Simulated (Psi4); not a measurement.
# TlI (thallium iodide) at DSD-PBEP86/def2-TZVPP (core potential, density fitting for correlation)

Aim: the vertical singlet–triplet gap of TlI (thallium iodide) at DSD-PBEP86/def2-TZVPP (core potential, density fitting for correlation), from 2 runs. 

The results are computed with Psi4 1.11.

2 further runs of the same task are left out: 2 set aside as unsound or not needed.

### 1 The molecule

The species is TlI (2 atoms), meant as a singlet with charge 0. As SMILES, `[I][Tl]`. Geometry: relaxed at PBE0-D4/def2-TZVP.

Bond lengths: I1–Tl2 2.841 Å.

### 2 A single-point energy at DSD-PBEP86/def2-TZVPP (core potential, density fitting for correlation)

File itl.xyz:

```xyz
2
ITl
I      0.000000     0.000000    -0.008400
Tl     0.000000     0.000000     2.832460
```

File run_ase.py:

```python
import numpy as np
from ase.calculators.psi4 import Psi4
from ase.io import read

atoms = read('itl.xyz')
calc = Psi4(atoms=atoms, method='dsd-pbep86', basis='def2-TZVPP', memory='2200MB', num_threads=1, charge=0, multiplicity=1, label='psi4-calc', reference='rks')
calc.psi4.set_options({'puream': True, 'e_convergence': 1e-09, 'd_convergence': 1e-08, 'scf_type': 'pk', 'dft_radial_points': 99, 'dft_spherical_points': 590, 'num_frozen_docc': 8})
atoms.calc = calc

print(f'energy: {atoms.get_potential_energy():.6f} eV')
```

Command:

```
$ python run_ase.py
```

psi4-calc.dat:

```text
[...]
    !!!  WARNING: ECP capability is in beta. Please check occupations closely.  !!!
[...]
  Running in c1 symmetry.
[...]
  Nuclear repulsion =   97.793638405887648
[...]
  Multiplicity = 1
[...]
  Nalpha       = 23
  Nbeta        = 23
[...]
    Number of basis functions: 100
[...]
   @RKS iter   1:  -468.96498967740644   -3.48706e+00   7.61921e-03 DIIS/ADIIS
[...]
   @RKS iter  12:  -469.21172651866004   -1.36424e-12   3.20073e-09 DIIS
[...]
    Orbital Energies [Eh]
    ---------------------
    Doubly Occupied:
       1A     -7.379850     2A     -5.455941     3A     -5.288700
       4A     -5.286220     5A     -5.286220     6A     -3.333715
       7A     -3.333715     8A     -3.328262     9A     -2.107671
      10A     -2.106454    11A     -2.106454    12A     -2.103916
      13A     -2.103915    14A     -0.818503    15A     -0.807871
      16A     -0.807870    17A     -0.802591    18A     -0.802591
      19A     -0.763120    20A     -0.473528    21A     -0.311863
      22A     -0.311863    23A     -0.301605
[...]
  @RKS Final Energy:  -469.21172651866004
   => Energetics <=
    Nuclear Repulsion Energy =             97.7936384058876484
    One-Electron Energy =               -1015.6118812363022244
    Two-Electron Energy =                 459.4061303944666292
    DFT Exchange-Correlation Energy =     -10.7996140827121483
    Empirical Dispersion Energy =           0.0000000000000000
    VV10 Nonlocal Energy =                  0.0000000000000000
    Total Energy =                       -469.2117265186600434
[...]
 Multipole Moments:
 ------------------------------------------------------------------------------------
     Multipole            Electronic (a.u.)      Nuclear  (a.u.)        Total (a.u.)
 ------------------------------------------------------------------------------------
 L = 1.  Multiply by 2.5417464519 to convert [e a0] to [Debye]
 Dipole X            :          0.0000001            0.0000000            0.0000001
 Dipole Y            :         -0.0000001            0.0000000           -0.0000001
 Dipole Z            :         41.6912254          -39.7825265            1.9086989
 Magnitude           :                                                    1.9086989
[...]
```

Standard output:

```text
energy: -12779.473653 eV
```

Run time: 9.9 s. Hardware: 1 thread of AMD EPYC 7R43 (Zen 3), shared host; peak memory 0.65 GiB.

### 3 The triplet, same level

File calc.py:

```python
import psi4

psi4.set_memory(2200000000)
psi4.set_num_threads(1)
psi4.core.set_output_file('output.dat', False)

molecule = psi4.geometry("""
0 3
I      0.000000     0.000000    -0.008400
Tl     0.000000     0.000000     2.832460
symmetry c1
no_reorient
no_com
""")

options = {'basis': 'def2-TZVPP', 'reference': 'uks', 'puream': True, 'e_convergence': 1e-09, 'd_convergence': 1e-08, 'scf_type': 'pk', 'dft_radial_points': 99, 'dft_spherical_points': 590, 'num_frozen_docc': 8, 'maxiter': 100}
psi4.set_options(options)

e_tot, wfn = psi4.energy('dsd-pbep86', molecule=molecule, return_wfn=True)
print(f'dsd-pbep86 energy: {e_tot:.10f} Eh')
```

Command:

```
$ python calc.py
```

output.dat:

```text
[...]
    !!!  WARNING: ECP capability is in beta. Please check occupations closely.  !!!
[...]
  Running in c1 symmetry.
[...]
  Nuclear repulsion =   97.793638405887648
[...]
  Multiplicity = 3
[...]
  Nalpha       = 24
  Nbeta        = 22
[...]
    Number of basis functions: 100
[...]
   @UKS iter   1:  -468.87446049928258   -3.36132e+00   7.10134e-03 DIIS/ADIIS
[...]
   @UKS iter  17:  -469.09529965883911   -2.82512e-11   5.73327e-09 DIIS
[...]
   @S^2 Observed:                2.026845756E+00
[...]
    Orbital Energies [Eh]
    ---------------------
    Alpha Occupied:
       1A     -7.453008     2A     -5.448335     3A     -5.371845
       4A     -5.354367     5A     -5.353825     6A     -3.326232
       7A     -3.325621     8A     -3.318645     9A     -2.188394
      10A     -2.183460    11A     -2.182896    12A     -2.168385
      13A     -2.168379    14A     -0.867259    15A     -0.802838
      16A     -0.798677    17A     -0.794924    18A     -0.793228
      19A     -0.789836    20A     -0.512166    21A     -0.375127
      22A     -0.371804    23A     -0.369414    24A     -0.180764
    Alpha Virtual:
      25A     -0.023561    26A      0.018163    27A      0.105100
[...]
  @UKS Final Energy:  -469.09529965883911
   => Energetics <=
    Nuclear Repulsion Energy =             97.7936384058876484
    One-Electron Energy =               -1014.0447934743883707
    Two-Electron Energy =                 457.9406322308677773
    DFT Exchange-Correlation Energy =     -10.7847768212061972
    Empirical Dispersion Energy =           0.0000000000000000
    VV10 Nonlocal Energy =                  0.0000000000000000
    Total Energy =                       -469.0952996588391102
[...]
 Multipole Moments:
 ------------------------------------------------------------------------------------
     Multipole            Electronic (a.u.)      Nuclear  (a.u.)        Total (a.u.)
 ------------------------------------------------------------------------------------
 L = 1.  Multiply by 2.5417464519 to convert [e a0] to [Debye]
 Dipole X            :          0.0000010            0.0000000            0.0000010
 Dipole Y            :          0.0000005            0.0000000            0.0000005
 Dipole Z            :       -111.7850666          112.0072044            0.2221378
 Magnitude           :                                                    0.2221378
[...]
```

On the terminal:

```text
dsd-pbep86 energy: -469.5056712020 Eh
```

It took 16 s on 1 thread of AMD EPYC 7R43 (Zen 3), shared host; peak memory 0.62 GiB.

### 4 What came out

Level: DSD-PBEP86/def2-TZVPP (core potential, density fitting for correlation), 8 core orbitals frozen.

| quantity | value |
| --- | --- |
| singlet: total energy | -469.63700 Eh |
| singlet: HOMO energy (SCF part's orbitals) | -8.21 eV |
| singlet: LUMO energy (SCF part's orbitals) | -0.60 eV |
| singlet: HOMO–LUMO gap (SCF part's orbitals) | 7.60 eV |
| triplet: total energy | -469.50567 Eh |
| triplet: HOMO energy (SCF part's orbitals) (highest over α and β) | -4.92 eV |
| triplet: LUMO energy (SCF part's orbitals) (lowest over α and β) | -3.57 eV |
| triplet: ⟨S²⟩ | 2.027 |
| vertical energy of the triplet above the singlet | 3.574 eV |

What this shows: At this shape the triplet lies 3.57 eV (82 kcal/mol) above the singlet.
